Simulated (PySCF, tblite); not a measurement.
# C₄H₉GeNO: geometry, infrared bands and NMR shifts

Wanted: the infrared bands and NMR shifts of C₄H₉GeNO (`CC(=O)[C@@H]1C[NH][GeH2]1`), by calculation.

Computed with tblite 0.8.0 and PySCF 2.14.0, with density-fitted response routines of our own, on a single molecule in the gas phase. Atoms count from 0, in the outputs and in this text.

## 1. The molecule as given

16 atoms, charge 0, multiplicity 1; geometry from: force field or distance geometry start.

Bonds of the start (Å): C0–C1 1.50, C1–O2 1.23, C1–C3 1.48, C3–C4 1.51, C4–N5 1.43, N5–Ge6 1.86, Ge6–C3 1.92, C0–H7 1.11, C0–H8 1.10, C0–H9 1.10, C3–H10 1.10, C4–H11 1.11, C4–H12 1.11, N5–H13 1.02, Ge6–H14 1.55, Ge6–H15 1.55.

## 2. Relaxing the molecule with GFN2-xTB

The job: settings as JSON, then the geometry in Å.

```
{"job": {"kind": "relax", "xc": "GFN2-xTB", "basis": "xTB"}, "charge": 0, "multiplicity": 1}
C      2.347800     0.085800     0.346000
C      1.042800    -0.598800     0.048000
O      0.976400    -1.542600    -0.731500
C     -0.219900    -0.185800     0.710500
C     -1.392400    -1.031800     0.283000
N     -1.887700    -0.029500    -0.614600
Ge    -0.936800     1.445400    -0.010100
H      2.614200     0.065000     1.426800
H      2.220300     1.141000     0.055700
H      3.118400    -0.392900    -0.272000
H     -0.128800    -0.204900     1.805100
H     -2.074800    -1.335100     1.103800
H     -1.030700    -1.958200    -0.211600
H     -2.901900     0.037400    -0.594500
H     -0.088500     2.157900    -1.092300
H     -1.666100     2.356100     1.003700
```

On the command line:

```console
$ OMP_NUM_THREADS=1 python probes_run.py task.json out
```

The driver reads the jobs from task.json and runs them one after another.

What it wrote:

```text
step      E/eV     max force
  0    -598.66238    3.590
  1    -598.89988    1.874
  2    -599.02880    1.457
  3    -599.14102    0.703
  4    -599.17845    0.418
  5    -599.20243    0.375
  6    -599.21947    0.413
  7    -599.23756    0.332
  8    -599.25236    0.303
  9    -599.26135    0.218
 10    -599.26888    0.242
 11    -599.27850    0.269
 12    -599.28939    0.283
 13    -599.29838    0.213
 14    -599.30320    0.145
 15    -599.30557    0.133
 16    -599.30759    0.123
 17    -599.30989    0.122
 18    -599.31198    0.119
 19    -599.31347    0.091
 20    -599.31450    0.082
 21    -599.31537    0.087
 22    -599.31624    0.106
 23    -599.31712    0.100
 24    -599.31806    0.094
 25    -599.31912    0.078
 26    -599.32028    0.105
 27    -599.32138    0.116
 28    -599.32221    0.085
 29    -599.32274    0.059
 30    -599.32309    0.045
 31    -599.32340    0.048
 32    -599.32376    0.063
 33    -599.32420    0.055
 34    -599.32469    0.053
 35    -599.32522    0.070
 36    -599.32577    0.066
 37    -599.32630    0.069
 38    -599.32679    0.062
 39    -599.32726    0.059
 40    -599.32781    0.089
 41    -599.32852    0.101
 42    -599.32940    0.107
 43    -599.33030    0.077
 44    -599.33113    0.092
 45    -599.33187    0.083
 46    -599.33259    0.067
 47    -599.33334    0.082
 48    -599.33407    0.075
 49    -599.33476    0.089
 50    -599.33532    0.062
 51    -599.33574    0.048
 52    -599.33608    0.044
 53    -599.33644    0.073
 54    -599.33685    0.080
 55    -599.33723    0.057
 56    -599.33748    0.044
 57    -599.33764    0.069
 58    -599.33782    0.039
 59    -599.33811    0.046
 60    -599.33838    0.034
 61    -599.33852    0.026
 62    -599.33863    0.028
 63    -599.33878    0.034
 64    -599.33902    0.051
 65    -599.33934    0.048
 66    -599.33963    0.041
 67    -599.33985    0.041
 68    -599.34010    0.043
 69    -599.34083    0.116
 70    -599.28644    1.906
 71    -599.34144    0.102
 72    -599.34193    0.097
 73    -599.34736    0.580
 74    -599.30598    1.824
 75    -599.35058    0.485
 76    -599.35331    0.477
 77    -599.35831    1.009
 78    -599.37033    0.365
 79    -599.37908    0.327
 80    -599.34845    1.131
 81    -599.39302    0.203
 82    -599.39723    0.225
 83    -599.40149    0.150
 84    -599.40395    0.104
 85    -599.40560    0.105
 86    -599.40952    0.169
 87    -599.41051    0.107
 88    -599.41131    0.073
 89    -599.41173    0.069
 90    -599.41223    0.067
 91    -599.41275    0.062
 92    -599.41315    0.054
 93    -599.41338    0.050
 94    -599.41356    0.035
 95    -599.41374    0.031
 96    -599.41392    0.036
 97    -599.41409    0.042
 98    -599.41429    0.045
 99    -599.41451    0.036
100    -599.41477    0.042
101    -599.41500    0.040
102    -599.41516    0.029
103    -599.41527    0.028
104    -599.41539    0.028
105    -599.41554    0.036
106    -599.41568    0.037
107    -599.41580    0.030
108    -599.41592    0.021
109    -599.41611    0.040
110    -599.41636    0.053
111    -599.41662    0.044
112    -599.41679    0.081
113    -599.41690    0.035
114    -599.41699    0.023
115    -599.41705    0.022
116    -599.41712    0.030
117    -599.41721    0.035
118    -599.41733    0.033
119    -599.41749    0.033
120    -599.41764    0.026
121    -599.41775    0.023
122    -599.41784    0.024
123    -599.41793    0.024
124    -599.41802    0.026
125    -599.41810    0.021
126    -599.41817    0.024
127    -599.41823    0.018
128    -599.41827    0.014
129    -599.41829    0.009
```

The steps of the relaxation: (not every step is listed) (the energy doesn't fall at every step)

| step | energy from step 0 (eV) | largest force (eV/Å) |
| --- | --- | --- |
| 0 | 0.0000 | 3.5896 |
| 1 | -0.2375 | 1.8744 |
| 2 | -0.3664 | 1.4567 |
| 3 | -0.4786 | 0.7026 |
| 4 | -0.5161 | 0.4175 |
| 5 | -0.5401 | 0.3752 |
| 6 | -0.5571 | 0.4126 |
| 7 | -0.5752 | 0.3315 |
| 8 | -0.5900 | 0.3033 |
| 19 | -0.6511 | 0.0906 |
| 30 | -0.6607 | 0.0449 |
| 41 | -0.6661 | 0.1008 |
| 52 | -0.6737 | 0.0439 |
| 63 | -0.6764 | 0.0340 |
| 74 | -0.6436 | 1.8238 |
| 85 | -0.7432 | 0.1053 |
| 96 | -0.7515 | 0.0363 |
| 107 | -0.7534 | 0.0300 |
| 118 | -0.7550 | 0.0327 |
| 124 | -0.7556 | 0.0260 |
| 125 | -0.7557 | 0.0215 |
| 126 | -0.7558 | 0.0244 |
| 127 | -0.7559 | 0.0181 |
| 128 | -0.7559 | 0.0136 |
| 129 | -0.7559 | 0.0086 |

Distances of close pairs at the start and the end, largest changes first:

| bond | before (Å) | after (Å) | change (Å) |
| --- | --- | --- | --- |
| C3–Ge6 | 1.922 | 2.021 | +0.099 |
| C4–N5 | 1.434 | 1.473 | +0.039 |
| N5–Ge6 | 1.856 | 1.823 | -0.033 |
| Ge6–H14 | 1.549 | 1.519 | -0.030 |
| C3–C4 | 1.508 | 1.536 | +0.029 |
| Ge6–H15 | 1.546 | 1.517 | -0.029 |
| C0–H7 | 1.113 | 1.089 | -0.025 |
| C4–H12 | 1.111 | 1.094 | -0.017 |

The final coordinates are the input of the step that follows.

## 3. Vibrational analysis with GFN2-xTB

The job: settings as JSON, then the geometry in Å.

```
{"job": {"kind": "ir", "xc": "GFN2-xTB", "basis": "xTB"}, "charge": 0, "multiplicity": 1}
C      2.409502    -0.087392     0.566833
C      1.092541    -0.442783    -0.078711
O      1.017115    -0.910285    -1.194610
C     -0.114507    -0.101840     0.706228
C     -1.355164    -0.954611     0.399682
N     -2.318410     0.083544    -0.004613
Ge    -1.078619     1.397962    -0.246120
H      2.571475    -0.727480     1.432344
H      2.383393     0.946684     0.907120
H      3.224597    -0.223836    -0.138766
H      0.079197     0.035397     1.766788
H     -1.721870    -1.508383     1.268506
H     -1.128014    -1.664374    -0.400666
H     -3.073058    -0.229108    -0.598807
H     -0.514845     1.731770    -1.616195
H     -1.480933     2.663678     0.487060
```

What it wrote:

```text
mode    cm-1     km/mol
  1      32.9      6.20
  2      85.8      3.58
  3     117.5      0.70
  4     128.1      0.77
  5     258.6      5.77
  6     342.4      4.76
  7     390.0     33.86
  8     404.9     23.86
  9     472.8     87.72
 10     502.5     40.44
 11     530.1     17.40
 12     585.1    214.51
 13     598.5     44.36
 14     631.2     30.90
 15     753.4     12.42
 16     786.6    241.28
 17     861.9      3.72
 18     952.1     36.18
 19     966.8     20.62
 20     994.0     13.06
 21    1023.3      9.46
 22    1042.8     20.81
 23    1070.5     23.14
 24    1148.4     51.26
 25    1165.1    106.01
 26    1197.2     49.22
 27    1289.7     89.01
 28    1317.8     42.38
 29    1365.7     32.64
 30    1453.8      8.60
 31    1462.5      9.52
 32    1486.2      2.31
 33    1722.6    265.44
 34    1823.5    235.53
 35    1894.4    621.37
 36    2921.3     41.67
 37    2942.9     62.73
 38    2991.5     33.04
 39    3013.7     16.81
 40    3021.8      9.49
 41    3054.3     13.79
 42    3410.5      6.38
```

The strongest bands and the atoms that carry them (share of the mass-weighted mode):

| cm⁻¹ | km/mol | atoms |
| --- | --- | --- |
| 473 | 87.7 | H13 50 %, N5 26 % |
| 585 | 214.5 | H15 41 %, H14 24 % |
| 787 | 241.3 | H15 51 %, H14 43 % |
| 1165 | 106.0 | H12 31 %, H11 22 %, C1 20 % |
| 1290 | 89.0 | H10 24 %, C3 23 %, H11 18 %, C1 17 % |
| 1723 | 265.4 | C1 62 %, O2 36 % |
| 1824 | 235.5 | H14 67 %, H15 32 % |
| 1894 | 621.4 | H15 67 %, H14 31 % |

## 4. Nuclear shieldings: PBE0/pcSseg-1

Settings changed since step 3:

```diff
@@ -1,2 +1,2 @@
-{"job": {"kind": "ir", "xc": "GFN2-xTB", "basis": "xTB"}, "charge": 0, "multiplicity": 1}
+{"job": {"kind": "nmr", "xc": "PBE0", "basis": "pcSseg-1"}, "charge": 0, "multiplicity": 1}
 C      2.409502    -0.087392     0.566833
```

Level: GIAO PBE0/pcSseg-1 NMR shielding, non-relativistic, gas phase.

What it wrote:

```text
coarse grid: 60688 points
cycle   1  E = -2363.7546870876  dE =  3.393e-01  |g| = 1.205e+00  |ddm| = 3.753e+00
cycle   2  E = -2363.2741733322  dE =  4.805e-01  |g| = 1.942e+00  |ddm| = 2.955e+00
cycle   3  E = -2363.9202193260  dE = -6.460e-01  |g| = 3.988e-01  |ddm| = 2.467e+00
cycle   4  E = -2363.9475226386  dE = -2.730e-02  |g| = 1.019e-01  |ddm| = 3.612e-01
cycle   5  E = -2363.9489768526  dE = -1.454e-03  |g| = 3.293e-02  |ddm| = 9.968e-02
cycle   6  E = -2363.9492159907  dE = -2.391e-04  |g| = 8.746e-03  |ddm| = 3.408e-02
cycle   7  E = -2363.9492300484  dE = -1.406e-05  |g| = 2.156e-03  |ddm| = 9.706e-03
cycle   8  E = -2363.9492310521  dE = -1.004e-06  |g| = 7.184e-04  |ddm| = 2.408e-03
final grid: 128424 points
cycle   9  E = -2363.9492074984  dE =  1.120e-07  |g| = 1.224e-03  |ddm| = 3.123e-03
cycle  10  E = -2363.9492068307  dE =  6.676e-07  |g| = 2.257e-03  |ddm| = 2.902e-03
cycle  11  E = -2363.9492077875  dE = -9.567e-07  |g| = 2.292e-04  |ddm| = 1.973e-03
cycle  12  E = -2363.9492077990  dE = -1.155e-08  |g| = 2.076e-05  |ddm| = 1.961e-04
cycle  13  E = -2363.9492077991  dE = -8.549e-11  |g| = 7.559e-06  |ddm| = 2.329e-05
converged SCF energy = -2363.9492077991

GIAO shielding tensors (ppm)
atom      isotropic    diamagn.    paramagn.     s11        s22        s33       span
  0 C      154.955     251.621     -96.666    132.156    140.584    192.124     59.968
  1 C      -24.228     247.638    -271.867   -114.457    -63.080    104.852    219.308
  2 O     -287.688     402.937    -690.625   -830.333   -390.127    357.396   1187.729
  3 C      135.232     255.291    -120.059     93.569    147.417    164.711     71.142
  4 C      132.972     245.768    -112.796    110.760    128.789    159.366     48.606
  5 N      249.255     326.218     -76.963    185.937    256.745    305.083    119.146
  6 Ge    1313.171    2756.407   -1443.236   1246.228   1288.146   1405.140    158.912
  7 H       29.536      28.985       0.551     26.149     28.878     33.582      7.433
  8 H       29.585      30.212      -0.626     26.263     30.136     32.357      6.094
  9 H       29.792      28.589       1.203     26.161     27.865     35.351      9.190
 10 H       27.765      33.892      -6.126     23.716     27.531     32.049      8.334
 11 H       28.040      29.833      -1.793     23.289     26.310     34.522     11.233
 12 H       27.097      31.338      -4.241     24.200     25.574     31.518      7.319
 13 H       31.939      32.507      -0.568     23.580     27.697     44.539     20.959
 14 H       25.937      28.820      -2.883     20.679     21.288     35.843     15.164
 15 H       25.848      28.633      -2.785     19.774     20.611     37.159     17.385
```

Run time: 31 s. Hardware: 1 thread of Arm Neoverse V2, shared host; peak memory 0.9 GiB.

Shifts follow as δ = σ(reference) − σ, with reference shieldings (ppm) from runs at the same level and on the same kind of geometry: ¹H TMS 31.72, ¹³C TMS 186.9, ¹⁵N NH3 267.7, ¹⁷O H2O 336.1, ⁷³Ge GeMe4 1331. The references are single molecules in the gas phase, so shifts against H2O, NH3, PH3, H3PO4 or CFCl3 are not on the usual liquid scales and can be off by tens of ppm. Atoms listed in one row are averaged.

| atoms | environment | σ (ppm) | δ (ppm) |
| --- | --- | --- | --- |
| C1 | ketone carbonyl carbon | -24.2 | 211.2 |
| C4 | sp3 CH2 bonded to N | 133.0 | 54.0 |
| C3 | sp3 CH bonded to Ge, α to a carbonyl | 135.2 | 51.7 |
| C0 | methyl carbon α to a carbonyl | 155.0 | 32.0 |
| H15 | hydrogen on a germanium bonded to C, N, in a 4-membered ring | 25.85 | 5.87 |
| H14 | hydrogen on a germanium bonded to C, N, in a 4-membered ring | 25.94 | 5.78 |
| H12 | hydrogen on an sp3 CH2 bonded to N | 27.10 | 4.62 |
| H10 | hydrogen on an sp3 CH bonded to Ge, α to a carbonyl | 27.77 | 3.95 |
| H11 | hydrogen on an sp3 CH2 bonded to N | 28.04 | 3.68 |
| H7, H8, H9 | hydrogen on a methyl carbon α to a carbonyl | 29.64 | 2.08 |
| H13 | hydrogen on a nitrogen bonded to C, Ge, in a 4-membered ring | 31.94 | -0.22 |
| O2 | ketone oxygen | -287.7 | 623.8 |
| N5 | nitrogen bonded to C, Ge, H, in a 4-membered ring | 249.3 | 18.5 |
| Ge6 | germanium bonded to C, N, 2 H, in a 4-membered ring | 1313 | 18 |

The run also stored atomic charges by several schemes (e):

| atoms | Mulliken | IAO | Hirshfeld | ESP fit |
| --- | --- | --- | --- | --- |
| C0 | -0.24 | -0.47 | -0.13 | -0.58 |
| C1 | 0.24 | 0.38 | 0.15 | 0.69 |
| O2 | -0.38 | -0.44 | -0.24 | -0.52 |
| C3 | -0.61 | -0.40 | -0.11 | -0.52 |
| C4 | 0.13 | -0.14 | -0.04 | 0.20 |
| N5 | -0.69 | -0.65 | -0.26 | -0.77 |
| Ge6 | 0.63 | 0.77 | 0.40 | 0.67 |

Mayer bond orders: C0–C1 1.01, C1–O2 1.97, C1–C3 0.91, C3–C4 0.95, C4–N5 0.94, N5–Ge6 0.96, Ge6–C3 0.83.

Ring of atoms C3, C4, N5, Ge6: NICS(0) -2.5, NICS(1) -0.2, NICS(1)zz 3.9 ppm (means of both faces).

## 5. Outcome

| quantity | value |
| --- | --- |
| strongest single infrared mode (GFN2-xTB) | 1894 cm⁻¹, 621 km/mol |
| zero-point energy (GFN2-xTB) | 74.6 kcal/mol |
| ¹³C shifts against TMS (PBE0/pcSseg-1) | 211.2, 54.0, 51.7, 32.0 ppm |
| ¹H shifts against TMS (PBE0/pcSseg-1, means over atoms taken as alike) | 5.87, 5.78, 4.62, 3.95, 3.68, 2.08, -0.22 ppm |
| ¹⁷O shifts against H2O (PBE0/pcSseg-1) | 623.8 ppm |
| ¹⁵N shifts against NH3 (PBE0/pcSseg-1) | 18.5 ppm |
| ⁷³Ge shifts against GeMe4 (PBE0/pcSseg-1) | 18 ppm |

The optimisation took 129 steps and gained 0.756 eV; among the close pairs (by a distance rule), C3–Ge6 changed most, from 1.922 to 2.021 Å. All 42 modes are real, so the xTB geometry is a minimum. The strongest single mode, at 1894 cm⁻¹, moves mainly H15. Unscaled tight-binding wavenumbers are off by several per cent, some by more. Its intensities can rank the bands wrongly. The most deshielded carbon is C1 (ketone carbonyl carbon), at 211.2 ppm: the double bond to the heteroatom, with no lone-pair donor beside it, deshields it most. At PBE0/pcSseg-1: The largest span, 1188 ppm, is at O2, where the paramagnetic term is -691 ppm. Spin-orbit coupling is left out, which matters for shieldings and couplings at and beside the heavy atoms.
